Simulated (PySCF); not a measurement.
# C₄H₈BP: core binding energies at several levels of theory

How much do the core binding energies of C₄H₈BP (`C=C/C=C/BP`) depend on the level of theory, and what does each level cost?

The runs use PySCF 2.14.0, with density-fitted response routines of our own; the level of theory stands in each step. All values are computed, except where a source is named. Atoms are numbered from 0 throughout.

**1. The starting structure**

14 atoms, charge 0, multiplicity 1; geometry from: PBE0-D3(BJ)/def2-SVP.

Bonds of the start (Å): C0–C1 1.34, C1–C2 1.45, C2–C3 1.36, C3–B4 1.54, B4–P5 1.90, C0–H6 1.09, C0–H7 1.09, C1–H8 1.10, C2–H9 1.10, C3–H10 1.10, B4–H11 1.21, P5–H12 1.42, P5–H13 1.42.

**2. X-ray photoelectron lines: SCAN, X2C**

The job: settings as JSON, then the geometry in Å.

```
{"job": {"kind": "xps"}, "charge": 0, "multiplicity": 1}
C     -2.238802    -1.685873     0.050586
C     -1.675733    -0.581242    -0.464718
C     -0.276059    -0.249015    -0.302220
C      0.332117     0.845549    -0.824415
B      1.836837     1.145378    -0.701139
P      3.036164     0.162670     0.389935
H     -3.300040    -1.907113    -0.084889
H     -1.647900    -2.405058     0.626159
H     -2.287228     0.122948    -1.040880
H      0.317426    -0.965999     0.281623
H     -0.301222     1.522323    -1.414102
H      2.351400     1.964024    -1.429999
H      3.918558     1.196118     0.802676
H      2.318431     0.018443     1.609538
```

Level: delta-SCF UKS SCAN, pcX-2 on the ionised atom, pcseg-1 elsewhere, spin-free X2C.

Launch:

```console
$ OMP_NUM_THREADS=1 python probes_run.py task.json out
```

One launch serves the whole session: the jobs run in the order shown.

Standard output:

```text
ground state, core basis on atom 0 (C), 159 functions
  cycle   1  E = -524.02350064  |g| = 4.24e-01
  cycle   2  E = -523.98850629  |g| = 5.28e-01
  cycle   3  E = -524.06925602  |g| = 1.79e-01
  cycle   4  E = -524.07937717  |g| = 4.27e-02
  cycle   5  E = -524.07989082  |g| = 1.41e-02
  cycle   6  E = -524.07996557  |g| = 4.61e-03
  cycle   7  E = -524.07997184  |g| = 1.31e-03
  cycle   8  E = -524.07997384  |g| = 3.92e-04
  E(ground) = -524.11033978 Eh
hole in C 1s of atom 0
  cycle   1  E = -512.81356255  |g| = 1.51e+00
  cycle   2  E = -511.06343019  |g| = 2.07e+00
  cycle   3  E = -513.02750717  |g| = 7.07e-01
  cycle   4  E = -513.23339417  |g| = 5.12e-01
  cycle   5  E = -513.40339651  |g| = 1.35e-01
  cycle   6  E = -513.40741405  |g| = 1.12e-01
  cycle   7  E = -513.41787196  |g| = 4.01e-02
  cycle   8  E = -513.41893806  |g| = 1.47e-02
  cycle   9  E = -513.41909026  |g| = 4.03e-03
  cycle  10  E = -513.41911123  |g| = 2.81e-03
  cycle  11  E = -513.41912705  |g| = 1.69e-03
  cycle  12  E = -513.41913595  |g| = 1.32e-03
  cycle  13  E = -513.41914180  |g| = 7.61e-04
  cycle  14  E = -513.41914202  |g| = 5.36e-04
  cycle  15  E = -513.41914303  |g| = 1.91e-04
  E(ion) = -513.44872410 Eh   <S^2> = 0.8019   hole on atom = 1.000   binding energy = 290.117 eV
ground state, core basis on atom 1 (C), 159 functions
  cycle   1  E = -524.08053249  |g| = 6.19e-02
  cycle   2  E = -524.07962168  |g| = 6.22e-02
  cycle   3  E = -524.08011533  |g| = 4.49e-02
  cycle   4  E = -524.08071293  |g| = 1.30e-02
  cycle   5  E = -524.08076789  |g| = 2.13e-03
  cycle   6  E = -524.08076564  |g| = 6.19e-04
  cycle   7  E = -524.08076576  |g| = 1.76e-04
  E(ground) = -524.11120995 Eh
hole in C 1s of atom 1
  cycle   1  E = -512.81042302  |g| = 1.51e+00
  cycle   2  E = -510.36666075  |g| = 2.29e+00
  cycle   3  E = -512.77237360  |g| = 8.65e-01
  cycle   4  E = -513.25137647  |g| = 4.68e-01
  cycle   5  E = -513.34650633  |g| = 2.71e-01
  cycle   6  E = -513.38673880  |g| = 9.76e-02
  cycle   7  E = -513.39376210  |g| = 3.22e-02
  cycle   8  E = -513.39457802  |g| = 1.76e-02
  cycle   9  E = -513.39497860  |g| = 1.11e-02
  cycle  10  E = -513.39519408  |g| = 8.54e-03
  cycle  11  E = -513.39545325  |g| = 8.75e-03
  cycle  12  E = -513.39581672  |g| = 6.87e-03
  cycle  13  E = -513.39607767  |g| = 4.91e-03
  cycle  14  E = -513.39615484  |g| = 3.12e-03
  cycle  15  E = -513.39620595  |g| = 2.85e-03
  cycle  16  E = -513.39621541  |g| = 8.83e-04
  cycle  17  E = -513.39621541  |g| = 9.96e-04
  cycle  18  E = -513.39621615  |g| = 2.60e-04
  E(ion) = -513.42497577 Eh   <S^2> = 0.9554   hole on atom = 1.000   binding energy = 290.787 eV
ground state, core basis on atom 2 (C), 159 functions
  cycle   1  E = -524.08025249  |g| = 5.97e-02
  cycle   2  E = -524.07985873  |g| = 4.39e-02
  cycle   3  E = -524.07973980  |g| = 4.54e-02
  cycle   4  E = -524.08033989  |g| = 1.26e-02
  cycle   5  E = -524.08039385  |g| = 1.16e-03
  cycle   6  E = -524.08039542  |g| = 4.63e-04
  E(ground) = -524.11068409 Eh
hole in C 1s of atom 2
  cycle   1  E = -512.80292517  |g| = 1.51e+00
  cycle   2  E = -510.83323247  |g| = 2.26e+00
  cycle   3  E = -513.09718496  |g| = 6.54e-01
  cycle   4  E = -513.15458758  |g| = 5.79e-01
  cycle   5  E = -513.35862842  |g| = 2.35e-01
  cycle   6  E = -513.39474813  |g| = 7.46e-02
  cycle   7  E = -513.39815699  |g| = 2.80e-02
  cycle   8  E = -513.39874568  |g| = 1.41e-02
  cycle   9  E = -513.39898256  |g| = 1.01e-02
  cycle  10  E = -513.39916570  |g| = 8.55e-03
  cycle  11  E = -513.39941205  |g| = 6.75e-03
  cycle  12  E = -513.39967852  |g| = 3.83e-03
  cycle  13  E = -513.39973656  |g| = 2.29e-03
  cycle  14  E = -513.39974647  |g| = 1.14e-03
  cycle  15  E = -513.39975060  |g| = 4.37e-04
  E(ion) = -513.42845786 Eh   <S^2> = 0.9273   hole on atom = 1.000   binding energy = 290.678 eV
ground state, core basis on atom 3 (C), 159 functions
  cycle   1  E = -524.07954258  |g| = 6.11e-02
  cycle   2  E = -524.07890263  |g| = 5.47e-02
  cycle   3  E = -524.07907237  |g| = 4.62e-02
  cycle   4  E = -524.07967743  |g| = 1.27e-02
  cycle   5  E = -524.07973513  |g| = 2.10e-03
  cycle   6  E = -524.07973562  |g| = 5.22e-04
  cycle   7  E = -524.07973642  |g| = 1.77e-04
  E(ground) = -524.11008564 Eh
hole in C 1s of atom 3
  cycle   1  E = -512.83922745  |g| = 1.51e+00
  cycle   2  E = -511.35128481  |g| = 2.15e+00
  cycle   3  E = -513.17555637  |g| = 6.37e-01
  cycle   4  E = -513.29343457  |g| = 4.42e-01
  cycle   5  E = -513.42477555  |g| = 1.43e-01
  cycle   6  E = -513.43386314  |g| = 6.64e-02
  cycle   7  E = -513.43639760  |g| = 1.46e-02
  cycle   8  E = -513.43653707  |g| = 7.03e-03
  cycle   9  E = -513.43658057  |g| = 3.84e-03
  cycle  10  E = -513.43660117  |g| = 2.33e-03
  cycle  11  E = -513.43661549  |g| = 1.74e-03
  cycle  12  E = -513.43662470  |g| = 1.13e-03
  cycle  13  E = -513.43662886  |g| = 7.46e-04
  cycle  14  E = -513.43663096  |g| = 3.87e-04
  E(ion) = -513.46554808 Eh   <S^2> = 0.8009   hole on atom = 1.000   binding energy = 289.653 eV
ground state, core basis on atom 4 (B), 159 functions
  cycle   1  E = -524.07037110  |g| = 5.19e-02
  cycle   2  E = -524.06905114  |g| = 6.79e-02
  cycle   3  E = -524.07026550  |g| = 3.43e-02
  cycle   4  E = -524.07062623  |g| = 1.14e-02
  cycle   5  E = -524.07066808  |g| = 1.86e-03
  cycle   6  E = -524.07066824  |g| = 5.31e-04
  cycle   7  E = -524.07066875  |g| = 1.62e-04
  E(ground) = -524.10236600 Eh
hole in B 1s of atom 4
  cycle   1  E = -516.46183616  |g| = 1.17e+00
  cycle   2  E = -514.31867523  |g| = 2.08e+00
  cycle   3  E = -516.54686347  |g| = 6.73e-01
  cycle   4  E = -516.67055824  |g| = 5.21e-01
  cycle   5  E = -516.89015816  |g| = 1.47e-01
  cycle   6  E = -516.89730417  |g| = 1.37e-01
  cycle   7  E = -516.91100687  |g| = 2.13e-02
  cycle   8  E = -516.91146606  |g| = 1.50e-02
  cycle   9  E = -516.91175578  |g| = 9.60e-03
  cycle  10  E = -516.91192148  |g| = 7.29e-03
  cycle  11  E = -516.91196612  |g| = 6.97e-03
  cycle  12  E = -516.91201366  |g| = 2.69e-03
  cycle  13  E = -516.91202603  |g| = 1.64e-03
  cycle  14  E = -516.91203172  |g| = 1.32e-03
  cycle  15  E = -516.91203803  |g| = 8.08e-04
  cycle  16  E = -516.91204350  |g| = 6.09e-04
  cycle  17  E = -516.91204377  |g| = 5.23e-04
  cycle  18  E = -516.91204383  |g| = 2.31e-04
  E(ion) = -516.94418988 Eh   <S^2> = 0.9699   hole on atom = 1.000   binding energy = 194.784 eV
ground state, core basis on atom 5 (P), 170 functions
  cycle   1  E = -524.19209946  |g| = 3.39e-01
  cycle   2  E = -524.19197353  |g| = 3.27e-02
  cycle   3  E = -524.19131610  |g| = 5.44e-02
  cycle   4  E = -524.19232686  |g| = 1.22e-02
  cycle   5  E = -524.19235977  |g| = 5.70e-03
  cycle   6  E = -524.19237132  |g| = 1.42e-03
  cycle   7  E = -524.19237241  |g| = 2.87e-04
  E(ground) = -524.19225787 Eh
hole in P 1s of atom 5
  cycle   1  E = -444.04549448  |g| = 4.72e+00
  cycle   2  E = -442.51851302  |g| = 2.51e+00
  cycle   3  E = -432.22293110  |g| = 2.82e+00
  cycle   4  E = -444.90222753  |g| = 6.22e-01
  cycle   5  E = -444.92183331  |g| = 6.29e-01
  cycle   6  E = -445.16922754  |g| = 2.40e-01
  cycle   7  E = -445.19420619  |g| = 9.96e-02
  cycle   8  E = -445.20003466  |g| = 4.69e-02
  cycle   9  E = -445.20124515  |g| = 1.58e-02
  cycle  10  E = -445.20137635  |g| = 5.25e-03
  cycle  11  E = -445.20139170  |g| = 1.76e-03
  cycle  12  E = -445.20139244  |g| = 6.69e-04
  cycle  13  E = -445.20139292  |g| = 2.44e-04
  E(ion) = -445.20201095 Eh   <S^2> = 0.7518   hole on atom = 1.000   binding energy = 2149.434 eV
hole in P 2p of atom 5
  cycle   1  E = -518.78144686  |g| = 1.39e+00
  cycle   2  E = -517.02785607  |g| = 1.69e+00
  cycle   3  E = -516.94320147  |g| = 1.39e+00
  cycle   4  E = -519.16321853  |g| = 1.65e-01
  cycle   5  E = -519.14887399  |g| = 2.11e-01
  cycle   6  E = -519.17560238  |g| = 7.49e-02
  cycle   7  E = -519.17902141  |g| = 2.39e-02
  cycle   8  E = -519.17934435  |g| = 6.94e-03
  cycle   9  E = -519.17937207  |g| = 3.61e-03
  cycle  10  E = -519.17937890  |g| = 1.51e-03
  cycle  11  E = -519.17938102  |g| = 5.24e-04
  cycle  12  E = -519.17938044  |g| = 2.20e-04
  E(ion) = -519.18926917 Eh   <S^2> = 0.7533   hole on atom = 1.002   binding energy = 136.138 eV
  2p3/2 = 135.905 eV   2p1/2 = 136.796 eV
```

It took 55 s on 1 thread of Arm Neoverse V1, shared host; peak memory 0.65 GiB.

Binding energies by hole, beside the orbital energy of the ground state; the difference holds orbital relaxation and, for a density functional, its self-interaction error:

```
     hole  stands for                  environment  ΔSCF (eV; 2p as the shell's mean)  −ε (eV)   ⟨S²⟩
C1s on C0          C0         terminal =CH2 carbon                             290.12    274.2  0.802
C1s on C1          C1                    alkene CH                  290.79 (doubtful)    274.3  0.955
C1s on C2          C2                    alkene CH                  290.68 (doubtful)    274.5  0.927
C1s on C3          C3                    alkene CH                             289.65    273.5  0.801
B1s on B4          B4      boron bonded to C, P, H                  194.78 (doubtful)    180.1  0.970
P1s on P5          P5  phosphorus bonded to B, 2 H                            2149.43   2092.4  0.752
P2p on P5          P5  phosphorus bonded to B, 2 H                             136.20    125.4  0.753
```

Doubtful: the ion did not converge, its hole moved, or its ⟨S²⟩ is well above 0.75.

With the spin-orbit splitting: P5 2p3/2 135.90, 2p1/2 136.80 eV. The table gives each 2p level as the mean over the whole 2p shell (two parts 2p3/2, one part 2p1/2), which differs a little from the single hole in the log.

**3. Core holes by ΔSCF: B3LYP, X2C**

The job, as its differences from that of step 2:

```diff
@@ -1,2 +1,2 @@
-{"job": {"kind": "xps"}, "charge": 0, "multiplicity": 1}
+{"job": {"kind": "xps", "xc": "B3LYP"}, "charge": 0, "multiplicity": 1}
 C     -2.238802    -1.685873     0.050586
```

Level: delta-SCF UKS B3LYP, pcX-2 on the ionised atom, pcseg-1 elsewhere, spin-free X2C.

Standard output:

```text
ground state, core basis on atom 0 (C), 159 functions
  cycle   1  E = -524.16801521  |g| = 3.41e-01
  cycle   2  E = -524.15721484  |g| = 3.93e-01
  cycle   3  E = -524.20144015  |g| = 1.03e-01
  cycle   4  E = -524.20424486  |g| = 3.34e-02
  cycle   5  E = -524.20455721  |g| = 8.41e-03
  cycle   6  E = -524.20458002  |g| = 2.67e-03
  cycle   7  E = -524.20458205  |g| = 9.04e-04
  cycle   8  E = -524.20458131  |g| = 1.77e-04
  E(ground) = -524.20452360 Eh
hole in C 1s of atom 0
  cycle   1  E = -512.94185702  |g| = 1.51e+00
  cycle   2  E = -511.36465943  |g| = 2.03e+00
  cycle   3  E = -513.25794265  |g| = 6.07e-01
  cycle   4  E = -513.44024344  |g| = 3.91e-01
  cycle   5  E = -513.53038017  |g| = 1.02e-01
  cycle   6  E = -513.53562049  |g| = 4.41e-02
  cycle   7  E = -513.53656336  |g| = 1.10e-02
  cycle   8  E = -513.53663111  |g| = 6.96e-03
  cycle   9  E = -513.53666991  |g| = 1.71e-03
  cycle  10  E = -513.53667532  |g| = 1.12e-03
  cycle  11  E = -513.53667985  |g| = 5.48e-04
  cycle  12  E = -513.53668072  |g| = 2.66e-04
  E(ion) = -513.53656088 Eh   <S^2> = 0.7761   hole on atom = 1.000   binding energy = 290.290 eV
ground state, core basis on atom 1 (C), 159 functions
  cycle   1  E = -524.20516361  |g| = 4.35e-02
  cycle   2  E = -524.20503190  |g| = 2.82e-02
  cycle   3  E = -524.20508053  |g| = 2.42e-02
  cycle   4  E = -524.20523046  |g| = 3.30e-03
  cycle   5  E = -524.20523390  |g| = 3.25e-04
  E(ground) = -524.20501377 Eh
hole in C 1s of atom 1
  cycle   1  E = -512.93985950  |g| = 1.52e+00
  cycle   2  E = -510.72911147  |g| = 2.21e+00
  cycle   3  E = -513.06327651  |g| = 7.54e-01
  cycle   4  E = -513.42651908  |g| = 3.95e-01
  cycle   5  E = -513.49088082  |g| = 1.85e-01
  cycle   6  E = -513.51026830  |g| = 5.93e-02
  cycle   7  E = -513.51269339  |g| = 1.22e-02
  cycle   8  E = -513.51282182  |g| = 5.89e-03
  cycle   9  E = -513.51287133  |g| = 2.96e-03
  cycle  10  E = -513.51290323  |g| = 2.32e-03
  cycle  11  E = -513.51293951  |g| = 2.12e-03
  cycle  12  E = -513.51295231  |g| = 1.02e-03
  cycle  13  E = -513.51295613  |g| = 4.94e-04
  E(ion) = -513.51274561 Eh   <S^2> = 0.7875   hole on atom = 1.000   binding energy = 290.951 eV
ground state, core basis on atom 2 (C), 159 functions
  cycle   1  E = -524.20486215  |g| = 4.37e-02
  cycle   2  E = -524.20476424  |g| = 2.59e-02
  cycle   3  E = -524.20479947  |g| = 2.25e-02
  cycle   4  E = -524.20492657  |g| = 5.13e-03
  cycle   5  E = -524.20493358  |g| = 4.48e-04
  E(ground) = -524.20464423 Eh
hole in C 1s of atom 2
  cycle   1  E = -512.93215781  |g| = 1.52e+00
  cycle   2  E = -511.23245589  |g| = 2.19e+00
  cycle   3  E = -513.29667121  |g| = 5.61e-01
  cycle   4  E = -513.38680661  |g| = 4.38e-01
  cycle   5  E = -513.50139482  |g| = 1.57e-01
  cycle   6  E = -513.51590280  |g| = 3.99e-02
  cycle   7  E = -513.51690342  |g| = 1.34e-02
  cycle   8  E = -513.51702768  |g| = 4.97e-03
  cycle   9  E = -513.51706624  |g| = 2.37e-03
  cycle  10  E = -513.51710381  |g| = 1.71e-03
  cycle  11  E = -513.51711822  |g| = 1.04e-03
  cycle  12  E = -513.51712169  |g| = 6.60e-04
  cycle  13  E = -513.51712240  |g| = 2.16e-04
  E(ion) = -513.51678349 Eh   <S^2> = 0.7978   hole on atom = 1.000   binding energy = 290.832 eV
ground state, core basis on atom 3 (C), 159 functions
  cycle   1  E = -524.20407588  |g| = 4.36e-02
  cycle   2  E = -524.20387442  |g| = 3.18e-02
  cycle   3  E = -524.20392494  |g| = 2.78e-02
  cycle   4  E = -524.20414564  |g| = 2.93e-03
  cycle   5  E = -524.20414730  |g| = 5.61e-04
  cycle   6  E = -524.20414632  |g| = 1.42e-04
  E(ground) = -524.20394982 Eh
hole in C 1s of atom 3
  cycle   1  E = -512.96764222  |g| = 1.52e+00
  cycle   2  E = -511.84152733  |g| = 2.03e+00
  cycle   3  E = -513.41013018  |g| = 4.93e-01
  cycle   4  E = -513.48256765  |g| = 3.33e-01
  cycle   5  E = -513.55194052  |g| = 9.00e-02
  cycle   6  E = -513.55544332  |g| = 3.17e-02
  cycle   7  E = -513.55601467  |g| = 5.75e-03
  cycle   8  E = -513.55604494  |g| = 2.31e-03
  cycle   9  E = -513.55605407  |g| = 1.27e-03
  cycle  10  E = -513.55605951  |g| = 7.12e-04
  cycle  11  E = -513.55606115  |g| = 3.41e-04
  E(ion) = -513.55581578 Eh   <S^2> = 0.7721   hole on atom = 1.000   binding energy = 289.750 eV
ground state, core basis on atom 4 (B), 159 functions
  cycle   1  E = -524.19672898  |g| = 3.26e-02
  cycle   2  E = -524.19671761  |g| = 1.29e-02
  cycle   3  E = -524.19673653  |g| = 1.02e-02
  cycle   4  E = -524.19676913  |g| = 9.08e-04
  cycle   5  E = -524.19677081  |g| = 3.13e-04
  E(ground) = -524.19666149 Eh
hole in B 1s of atom 4
  cycle   1  E = -516.57289811  |g| = 1.17e+00
  cycle   2  E = -514.68280164  |g| = 2.00e+00
  cycle   3  E = -516.78280355  |g| = 5.69e-01
  cycle   4  E = -516.91870138  |g| = 3.79e-01
  cycle   5  E = -517.01888476  |g| = 9.30e-02
  cycle   6  E = -517.02267484  |g| = 6.10e-02
  cycle   7  E = -517.02478289  |g| = 1.78e-02
  cycle   8  E = -517.02501482  |g| = 4.56e-03
  cycle   9  E = -517.02505511  |g| = 3.58e-03
  cycle  10  E = -517.02509071  |g| = 1.98e-03
  cycle  11  E = -517.02511902  |g| = 1.42e-03
  cycle  12  E = -517.02512666  |g| = 6.66e-04
  cycle  13  E = -517.02512820  |g| = 3.05e-04
  E(ion) = -517.02503010 Eh   <S^2> = 0.8158   hole on atom = 1.000   binding energy = 195.150 eV
ground state, core basis on atom 5 (P), 170 functions
  cycle   1  E = -524.29793838  |g| = 1.92e-01
  cycle   2  E = -524.29804946  |g| = 3.32e-02
  cycle   3  E = -524.29807709  |g| = 1.77e-02
  cycle   4  E = -524.29811783  |g| = 6.19e-03
  cycle   5  E = -524.29812758  |g| = 1.67e-03
  cycle   6  E = -524.29813096  |g| = 2.31e-04
  E(ground) = -524.29798580 Eh
hole in P 1s of atom 5
  cycle   1  E = -444.22341330  |g| = 4.76e+00
  cycle   2  E = -442.98134809  |g| = 2.43e+00
  cycle   3  E = -437.69906400  |g| = 2.38e+00
  cycle   4  E = -445.20403162  |g| = 4.87e-01
  cycle   5  E = -445.26426276  |g| = 4.31e-01
  cycle   6  E = -445.36500817  |g| = 1.05e-01
  cycle   7  E = -445.37008062  |g| = 4.00e-02
  cycle   8  E = -445.37085403  |g| = 1.30e-02
  cycle   9  E = -445.37093291  |g| = 4.14e-03
  cycle  10  E = -445.37094286  |g| = 2.11e-03
  cycle  11  E = -445.37094558  |g| = 8.06e-04
  cycle  12  E = -445.37094546  |g| = 1.77e-04
  E(ion) = -445.37081000 Eh   <S^2> = 0.7517   hole on atom = 1.000   binding energy = 2147.718 eV
hole in P 2p of atom 5
  cycle   1  E = -518.91377951  |g| = 1.37e+00
  cycle   2  E = -518.66843205  |g| = 1.23e+00
  cycle   3  E = -519.21751811  |g| = 3.37e-01
  cycle   4  E = -519.28169726  |g| = 1.70e-01
  cycle   5  E = -519.29605117  |g| = 8.87e-02
  cycle   6  E = -519.30077022  |g| = 2.22e-02
  cycle   7  E = -519.30103093  |g| = 5.40e-03
  cycle   8  E = -519.30104623  |g| = 3.13e-03
  cycle   9  E = -519.30105156  |g| = 8.29e-04
  cycle  10  E = -519.30105123  |g| = 2.07e-04
  E(ion) = -519.30092363 Eh   <S^2> = 0.7523   hole on atom = 1.002   binding energy = 135.977 eV
  2p3/2 = 135.742 eV   2p1/2 = 136.628 eV
```

It took 62 s on 1 thread of Arm Neoverse V1, shared host; peak memory 0.71 GiB.

The holes in one table. −ε is the ground-state orbital energy:

```
     hole  stands for                  environment  ΔSCF (eV; 2p as the shell's mean)  −ε (eV)   ⟨S²⟩
C1s on C0          C0         terminal =CH2 carbon                             290.29    277.6  0.776
C1s on C1          C1                    alkene CH                             290.95    277.6  0.788
C1s on C2          C2                    alkene CH                             290.83    277.8  0.798
C1s on C3          C3                    alkene CH                             289.75    276.8  0.772
B1s on B4          B4      boron bonded to C, P, H                             195.15    183.7  0.816
P1s on P5          P5  phosphorus bonded to B, 2 H                            2147.72   2101.8  0.752
P2p on P5          P5  phosphorus bonded to B, 2 H                             136.04    127.6  0.752
```

With the spin-orbit splitting: P5 2p3/2 135.74, 2p1/2 136.63 eV. The table gives each 2p level as the mean over the whole 2p shell (two parts 2p3/2, one part 2p1/2), which differs a little from the single hole in the log.

(Part 1 of 4 ends here.)
